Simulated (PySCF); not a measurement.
# C₆H₆F₃N: a tour of settings, part 2 of 2

PySCF 2.14.0. Atoms count from 0.

### Step 5. J couplings: HSE06/6-31G

The job: settings as JSON, then the geometry in Å.

```
{"job": {"kind": "j", "xc": "HSE06", "basis": "6-31G", "scf": {"level_shift": 0.1}}, "charge": 0, "multiplicity": 1}
C     -2.473478    -0.511797     0.052318
N     -1.125045    -0.020945    -0.013035
C     -0.762326     1.286897    -0.060600
C      0.602234     1.371790    -0.063604
C      1.081824     0.044434    -0.009679
C      2.502430    -0.372088    -0.003289
F      2.658119    -1.672391     0.303577
F      3.245386     0.318372     0.882302
F      3.109836    -0.199596    -1.197921
C     -0.014035    -0.787626     0.021076
H     -2.765264    -0.708007     1.087755
H     -2.562146    -1.438082    -0.515043
H     -3.152543     0.229144    -0.366916
H     -1.496774     2.066614    -0.093970
H      1.199314     2.259905    -0.097077
H     -0.055132    -1.857681     0.062695
```

Method: HSE06/6-31G indirect spin-spin coupling, non-relativistic, gas phase.

What it wrote:

```text
final grid: 145288 points
cycle   1  E = -585.6218806371  dE =  2.093e+00  |g| = 9.350e-01  |ddm| = 4.099e+00
cycle   2  E = -585.5486547285  dE =  7.323e-02  |g| = 1.222e+00  |ddm| = 1.958e+00
cycle   3  E = -585.8071240733  dE = -2.585e-01  |g| = 1.298e-01  |ddm| = 9.059e-01
cycle   4  E = -585.8109879833  dE = -3.864e-03  |g| = 3.412e-02  |ddm| = 1.619e-01
cycle   5  E = -585.8112093869  dE = -2.214e-04  |g| = 9.930e-03  |ddm| = 3.916e-02
cycle   6  E = -585.8112321867  dE = -2.280e-05  |g| = 2.757e-03  |ddm| = 1.249e-02
cycle   7  E = -585.8112336256  dE = -1.439e-06  |g| = 9.513e-04  |ddm| = 3.002e-03
cycle   8  E = -585.8112338363  dE = -2.106e-07  |g| = 1.132e-04  |ddm| = 1.066e-03
cycle   9  E = -585.8112338390  dE = -2.790e-09  |g| = 2.985e-05  |ddm| = 1.596e-04
cycle  10  E = -585.8112338393  dE = -2.035e-10  |g| = 1.158e-05  |ddm| = 3.896e-05
level shift removed, Fock matrix diagonalised once more
converged SCF energy = -585.8112338393

Indirect spin-spin couplings (Hz)
  i      j    bonds     total        FC       PSO       DSO        SD
  0 C    6 F    5     -0.165    -0.089     0.057    -0.126    -0.007
  0 C    8 F    5     -0.419    -0.362     0.097    -0.177     0.023
  0 C   10 H    1    151.811   150.318     0.687     0.805         -
  0 C   11 H    1    151.607   150.092     0.699     0.816         -
  0 C   12 H    1    150.738   149.209     0.710     0.819         -
  0 C   13 H    3      2.540     2.563     0.002    -0.025         -
  0 C   14 H    4      0.367     0.620     0.131    -0.384         -
  0 C   15 H    3      2.604     2.610    -0.011     0.005         -
  1 N    6 F    4      0.424     0.204     0.127     0.057     0.036
  1 N    7 F    4     -1.166    -1.226    -0.216     0.077     0.198
  1 N    8 F    4     -0.951    -1.240    -0.015     0.067     0.236
  1 N   10 H    2      2.204     2.347    -0.143    -0.001         -
  1 N   11 H    2      1.961     2.077    -0.112    -0.004         -
  1 N   12 H    2      1.934     2.051    -0.111    -0.006         -
  1 N   13 H    2     -2.181    -2.722     0.458     0.083         -
  1 N   14 H    3     -4.696    -4.879    -0.016     0.198         -
  1 N   15 H    2     -1.757    -2.317     0.487     0.073         -
  2 C    6 F    4      1.004     0.955     0.233    -0.247     0.062
  2 C    7 F    4     -1.115    -0.961    -0.116    -0.164     0.127
  2 C    8 F    4     -1.091    -0.878    -0.131    -0.168     0.085
  2 C   10 H    3      1.034     1.305    -0.044    -0.227         -
  2 C   11 H    3      4.786     5.198     0.040    -0.452         -
  2 C   12 H    3      3.431     3.534    -0.228     0.125         -
  2 C   13 H    1    178.568   176.959     0.440     1.170         -
  2 C   14 H    2      1.485     2.737    -0.918    -0.333         -
  2 C   15 H    3      4.526     5.034     0.082    -0.590         -
  3 C    6 F    3      7.219     4.569     1.852    -0.262     1.060
  3 C    7 F    3     -0.706     0.237    -0.879     0.148    -0.212
  3 C    8 F    3      0.544     0.975    -0.187     0.058    -0.302
  3 C   10 H    4     -0.170     0.057     0.066    -0.293         -
  3 C   12 H    4     -0.290    -0.089     0.076    -0.278         -
  3 C   13 H    2     -0.159     1.096    -0.860    -0.394         -
  3 C   14 H    1    169.540   167.980     0.409     1.151         -
  3 C   15 H    3      5.425     5.886     0.061    -0.522         -
  4 C    6 F    2     35.537    37.344    -2.601     0.250     0.545
  4 C    7 F    2     35.890    36.281    -1.850     0.256     1.204
  4 C    8 F    2     30.451    30.695    -1.797     0.256     1.297
  4 C   12 H    4      0.177     0.416     0.060    -0.300         -
  4 C   13 H    3      7.792     8.218     0.036    -0.462         -
  4 C   14 H    2     -2.357    -1.471    -0.753    -0.134         -
  4 C   15 H    2     -1.185    -0.061    -0.938    -0.186         -
  5 C    6 F    1   -329.104  -311.703   -27.522     1.702     8.419
  5 C    7 F    1   -332.069  -313.118   -28.690     1.693     8.046
  5 C    8 F    1   -332.587  -314.495   -27.977     1.685     8.201
  5 C   10 H    5     -0.296    -0.265     0.081    -0.111         -
  5 C   12 H    5      0.228     0.297     0.106    -0.174         -
  5 C   13 H    4      0.872     0.951     0.164    -0.243         -
  5 C   14 H    3      2.119     1.909    -0.005     0.216         -
  5 C   15 H    3      1.459     1.303    -0.015     0.171         -
  6 F    7 F    2    140.566    83.592     1.554     0.254    55.166
  6 F    8 F    2    136.340    91.080    -9.678     0.272    54.667
  6 F    9 C    3     -0.544     0.212    -1.225     0.254     0.215
  6 F   10 H    6     -0.226     0.029     0.101    -0.336    -0.019
  6 F   11 H    6     -0.194    -0.022     0.044    -0.191    -0.024
  6 F   12 H    6     -0.433    -0.002     0.330    -0.741    -0.021
  6 F   13 H    5      1.642     2.199     0.554    -1.137     0.026
  6 F   14 H    4     -1.380    -0.928     0.759    -1.264     0.053
  6 F   15 H    4      1.200     0.892    -0.947     1.275    -0.020
  7 F    8 F    2    128.626    99.592   -25.603     0.274    54.364
  7 F    9 C    3      7.650     6.973     1.956    -0.177    -1.102
  7 F   10 H    6      0.937     1.164     0.253    -0.501     0.022
  7 F   11 H    6      0.312     0.576     0.399    -0.725     0.063
  7 F   12 H    6     -0.399    -0.065     0.371    -0.753     0.049
  7 F   13 H    5     -0.381     0.161     0.299    -0.831    -0.010
  7 F   15 H    4     -2.218    -1.780     0.973    -0.985    -0.427
  8 F    9 C    3      6.115     6.211     1.228    -0.082    -1.242
  8 F   10 H    6      1.181     1.451     0.399    -0.749     0.080
  8 F   11 H    6      0.316     0.504     0.231    -0.427     0.007
  8 F   12 H    6      0.294     0.568     0.327    -0.634     0.033
  8 F   13 H    5     -0.304     0.310     0.344    -0.872    -0.086
  8 F   14 H    4     -0.693    -0.824     0.064     0.254    -0.186
  8 F   15 H    4     -2.758    -2.458     0.893    -0.561    -0.632
  9 C   10 H    3      1.159     1.374    -0.093    -0.122         -
  9 C   11 H    3      2.790     2.905    -0.224     0.109         -
  9 C   12 H    3      6.014     6.435     0.049    -0.470         -
  9 C   13 H    3      3.681     4.217     0.058    -0.595         -
  9 C   14 H    3      4.958     5.371     0.093    -0.506         -
  9 C   15 H    1    181.837   180.222     0.315     1.301         -
 10 H   11 H    2    -19.883   -18.593     1.037    -2.327         -
 10 H   12 H    2    -20.214   -18.878     1.005    -2.341         -
 10 H   13 H    4     -1.027    -0.587     0.177    -0.618         -
 10 H   14 H    5     -1.070    -0.288     0.444    -1.226         -
 10 H   15 H    4     -0.843    -0.710    -0.005    -0.128         -
 11 H   12 H    2    -21.019   -19.554     0.909    -2.375         -
 11 H   13 H    4     -1.401    -0.395     0.549    -1.555         -
 11 H   14 H    5     -0.600     0.295     0.522    -1.417         -
 11 H   15 H    4      0.302    -0.403    -0.553     1.258         -
 12 H   13 H    4      0.449    -0.371    -0.647     1.467         -
 12 H   14 H    5     -0.710    -0.045     0.396    -1.061         -
 12 H   15 H    4     -1.326    -0.288     0.587    -1.625         -
 13 H   14 H    3      3.920     4.602     0.191    -0.873         -
 13 H   15 H    4      1.066     2.534     0.762    -2.229         -
```

It took 50 s on 1 thread of Arm Neoverse N1, shared host; peak memory 0.9 GiB.

The basis is not made for couplings: without tight functions at the nuclei these values are rough.

A choice of the couplings up to four bonds, sorted by the number of bonds, with means over like pairs; isotopes 13C, 19F, 1H, 15N:

| pair | bonds | J (Hz) | Fermi contact (Hz) | dihedral (°) |
| --- | --- | --- | --- | --- |
| C5–F6 | 1 | -331.3 | -313.1 | – |
| C9–H15 | 1 | 181.8 | 180.2 | – |
| C2–H13 | 1 | 178.6 | 177.0 | – |
| C3–H14 | 1 | 169.5 | 168.0 | – |
| C0–H10 | 1 | 151.4 | 149.9 | – |
| F6–F7 | 2 | 135.2 | 91.4 | – |
| C4–F6 | 2 | 34.0 | 34.8 | – |
| H10–H11 | 2 | -20.4 | -19.0 | – |
| C4–H14 | 2 | -2.4 | -1.5 | – |
| N1–H13 | 2 | -2.2 | -2.7 | – |
| N1–H10 | 2 | 2.0 | 2.2 | – |
| N1–H15 | 2 | -1.8 | -2.3 | – |
| C2–H14 | 2 | 1.5 | 2.7 | – |
| C4–H15 | 2 | -1.2 | -0.1 | – |
| C4–H13 | 3 | 7.8 | 8.2 | -180 |
| C3–H15 | 3 | 5.4 | 5.9 | 180 |
| C9–H14 | 3 | 5.0 | 5.4 | 180 |
| N1–H14 | 3 | -4.7 | -4.9 | 180 |
| C2–H15 | 3 | 4.5 | 5.0 | 180 |
| F6–C9 | 3 | 4.4 | 4.5 | – |
| H13–H14 | 3 | 3.9 | 4.6 | 0 |
| C9–H13 | 3 | 3.7 | 4.2 | 180 |
| C9–H10 | 3 | 3.3 | 3.6 | – |
| F6–H15 | 4 | -1.3 | -1.1 | – |
| H13–H15 | 4 | 1.1 | 2.5 | – |

The spin-dipole term was solved for some atoms only; pairs without it lack that part.

The response was solved for the nuclei of F, H alone, so couplings that need other nuclei can be missing.

Quadrupole couplings from the field gradients of the same density:

| atom | isotope | eQq/h (MHz) | η |
| --- | --- | --- | --- |
| N1 | 14N | -3.073 | 0.20 |

### Step 6. Shielding tensors: LC-wPBE/def2-SVPD

The job, as its differences from that of step 5:

```diff
@@ -1,2 +1,2 @@
-{"job": {"kind": "j", "xc": "HSE06", "basis": "6-31G", "scf": {"level_shift": 0.1}}, "charge": 0, "multiplicity": 1}
+{"job": {"kind": "nmr", "xc": "LC-wPBE", "basis": "def2-SVPD", "pop": true}, "charge": 0, "multiplicity": 1}
 C     -2.473478    -0.511797     0.052318
```

Method: GIAO LC-wPBE/def2-SVPD NMR shielding, non-relativistic, gas phase.

What it wrote:

```text
coarse grid: 14560 points
cycle   1  E = -585.5063958381  dE =  2.434e+00  |g| = 9.540e-01  |ddm| = 7.810e+00
cycle   2  E = -585.5376475825  dE = -3.125e-02  |g| = 9.822e-01  |ddm| = 2.639e+00
cycle   3  E = -585.6882844145  dE = -1.506e-01  |g| = 6.658e-02  |ddm| = 1.406e+00
cycle   4  E = -585.6891159124  dE = -8.315e-04  |g| = 3.050e-02  |ddm| = 2.308e-01
cycle   5  E = -585.6893281782  dE = -2.123e-04  |g| = 8.650e-03  |ddm| = 9.891e-02
cycle   6  E = -585.6893438612  dE = -1.568e-05  |g| = 2.649e-03  |ddm| = 2.585e-02
cycle   7  E = -585.6893466460  dE = -2.785e-06  |g| = 9.444e-04  |ddm| = 7.818e-03
final grid: 145288 points
cycle   8  E = -585.7903676958  dE = -5.340e-05  |g| = 1.428e-02  |ddm| = 1.319e-01
cycle   9  E = -585.7903662557  dE =  1.440e-06  |g| = 1.473e-02  |ddm| = 3.470e-02
cycle  10  E = -585.7903993989  dE = -3.314e-05  |g| = 5.753e-04  |ddm| = 1.358e-02
cycle  11  E = -585.7903995046  dE = -1.057e-07  |g| = 2.532e-04  |ddm| = 2.126e-03
cycle  12  E = -585.7903995232  dE = -1.856e-08  |g| = 5.344e-05  |ddm| = 8.455e-04
cycle  13  E = -585.7903995244  dE = -1.206e-09  |g| = 2.557e-05  |ddm| = 1.796e-04
cycle  14  E = -585.7903995248  dE = -3.977e-10  |g| = 1.052e-05  |ddm| = 8.229e-05
converged SCF energy = -585.7903995248

GIAO shielding tensors (ppm)
atom      isotropic    diamagn.    paramagn.     s11        s22        s33       span
  0 C      163.770     261.641     -97.871    141.014    149.149    201.147     60.132
  1 N      119.412     285.224    -165.811     24.434    125.241    208.562    184.127
  2 C       77.036     248.538    -171.502      4.875     84.311    141.922    137.047
  3 C       88.047     253.950    -165.903     10.977     75.520    177.643    166.666
  4 C       78.187     291.071    -212.884     18.857     62.147    153.556    134.699
  5 C       69.362     242.206    -172.844     65.401     68.139     74.546      9.146
  6 F      281.792     461.602    -179.809    207.560    277.326    360.490    152.930
  7 F      266.914     460.351    -193.437    194.228    258.162    348.354    154.126
  8 F      257.548     463.811    -206.263    177.335    251.207    344.102    166.766
  9 C       77.223     254.394    -177.172      9.080     75.861    146.727    137.648
 10 H       28.196      29.409      -1.213     24.448     25.317     34.823     10.375
 11 H       28.178      29.127      -0.949     23.080     27.268     34.184     11.104
 12 H       28.234      26.342       1.891     23.055     27.503     34.143     11.088
 13 H       25.286      31.983      -6.697     21.698     26.702     27.457      5.759
 14 H       25.233      33.182      -7.950     22.370     25.583     27.745      5.376
 15 H       24.873      35.094     -10.221     20.951     24.756     28.911      7.961
```

Wall time 2 min (1 thread of Arm Neoverse N1, shared host); peak memory 1.3 GiB.

Shifts follow as δ = σ(reference) − σ, with reference shieldings (ppm) from runs at the same level and on the same kind of geometry: ¹H TMS 31.92, ¹³C TMS 197.9, ¹⁹F CFCl3 224.1, ¹⁵N NH3 271.3. The references are single molecules in the gas phase, so shifts against H2O, NH3, PH3, H3PO4 or CFCl3 are not on the usual liquid scales and can be off by tens of ppm. Atoms listed in one row are averaged.

| atoms | environment | σ (ppm) | δ (ppm) |
| --- | --- | --- | --- |
| C5 | CF3 carbon | 69.4 | 128.5 |
| C2 | aromatic CH next to a ring nitrogen | 77.0 | 120.9 |
| C9 | aromatic CH next to a ring nitrogen | 77.2 | 120.7 |
| C4 | substituted aromatic carbon | 78.2 | 119.7 |
| C3 | aromatic CH | 88.0 | 109.8 |
| C0 | methyl carbon bonded to N | 163.8 | 34.1 |
| H15 | hydrogen on an aromatic CH next to a ring nitrogen | 24.87 | 7.05 |
| H14 | hydrogen on an aromatic CH | 25.23 | 6.69 |
| H13 | hydrogen on an aromatic CH next to a ring nitrogen | 25.29 | 6.64 |
| H10, H11, H12 | hydrogen on a methyl carbon bonded to N | 28.20 | 3.72 |
| N1 | pyrrole-type ring nitrogen | 119.4 | 151.9 |
| F6, F7, F8 | fluorine of a CF3 group | 268.8 | -44.6 |

The run also stored atomic charges by several schemes (e):

| atoms | IAO | Hirshfeld | ESP fit |
| --- | --- | --- | --- |
| C0 | -0.31 | -0.05 | -0.52 |
| N1 | -0.04 | 0.02 | 0.43 |
| C2 | -0.11 | -0.03 | -0.33 |
| C3 | -0.21 | -0.09 | -0.26 |
| C4 | -0.13 | -0.08 | -0.05 |
| C5 | 0.80 | 0.26 | 0.53 |
| F6, F7, F8 | -0.29 | -0.11 | -0.20 |
| C9 | -0.10 | -0.02 | -0.33 |

Mulliken charges and Mayer bond orders break down with diffuse functions, so they are left out here.

With diffuse functions Mulliken charges and Mayer bond orders lose their meaning; the other schemes are steadier.

Ring of atoms N1, C2, C3, C4, C9: NICS(0) -12.2, NICS(1) -9.8, NICS(1)zz -28.0 ppm (means of both faces).

### Step 7. Comparing the runs: electronic excitations

Excitations and ground-state properties, with basis size and wall time:

| run | lowest singlet (eV) | brightest (eV) | f | gap (eV) | α (Å³) | μ (D) | functions | time |
| --- | --- | --- | --- | --- | --- | --- | --- | --- |
| mPW1PW91/def2-SVPD | 6.13 | 6.26 | 0.062 | 7.03 | 11.53 | 5.28 | 257 | 1.8 min |
| LC-wPBE/ANO-RCC-VDZP | 6.93 | 6.93 | 0.073 | 11.00 | 10.01 | 5.47 | 170 | 3 min |

### Step 8. Results

The summary covers parts 1 to 2.

| quantity | value |
| --- | --- |
| lowest singlet (mPW1PW91/def2-SVPD) | 6.13 eV (202 nm), f = 0.001 |
| brightest single state of those computed | state 2, 6.26 eV, f = 0.062 |
| lowest triplet | 4.41 eV |
| largest coupling of the table (HSE06/6-31G) | ¹J(C,F) C5–F6, -331.3 Hz |
| ¹³C shifts against TMS (LC-wPBE/def2-SVPD) | 128.5, 120.9, 120.7, 119.7, 109.8, 34.1 ppm |
| ¹H shifts against TMS (LC-wPBE/def2-SVPD, means over atoms taken as alike) | 7.05, 6.69, 6.64, 3.72 ppm |
| ¹⁵N shifts against NH3 (LC-wPBE/def2-SVPD) | 151.9 ppm |
| ¹⁹F shifts against CFCl3 (LC-wPBE/def2-SVPD, means over atoms taken as alike) | -44.6 ppm |
| range of the lowest singlet | 6.13 to 6.93 eV |
| property runs in this session | 5, of which 0 failed and 1 gave unsound results |

Single values in the summary come from the first run of each kind that ended normally (mPW1PW91/def2-SVPD; HSE06/6-31G; LC-wPBE/def2-SVPD), which need not be the best level. The first singlet state (HOMO→LUMO+1 0.96) lies at 6.13 eV and is dark; of the 3 states computed, the strongest absorption comes from state 2 at 6.26 eV (the last state computed is bright too, and its partners may lie past the list). The lowest triplet lies 1.72 eV below the lowest singlet (triplets in Tamm-Dancoff, singlets in full TDDFT). In the run at HSE06/6-31G, the largest coupling of the table is C5–F6 (mean over like pairs), -331.3 Hz, of which the Fermi-contact term gives -313.1 Hz. Density functionals describe couplings to fluorine poorly, F–F couplings above all, so those rows are rough. At LC-wPBE/def2-SVPD: Shielding is most anisotropic at N1 (span 184 ppm, paramagnetic term -166 ppm). NICS(1)zz of -28 ppm above the planar ring from N1 marks a diatropic (aromatic) ring current. The lowest singlet runs from 6.13 eV (mPW1PW91/def2-SVPD) to 6.93 eV (LC-wPBE/ANO-RCC-VDZP), while the orbital gap spans 7.03 to 11.00 eV. The lowest state need not be the same one in every run. The runs solved for a few states only, so the brightest column depends on that window. Couplings from bases without tight functions are rough.
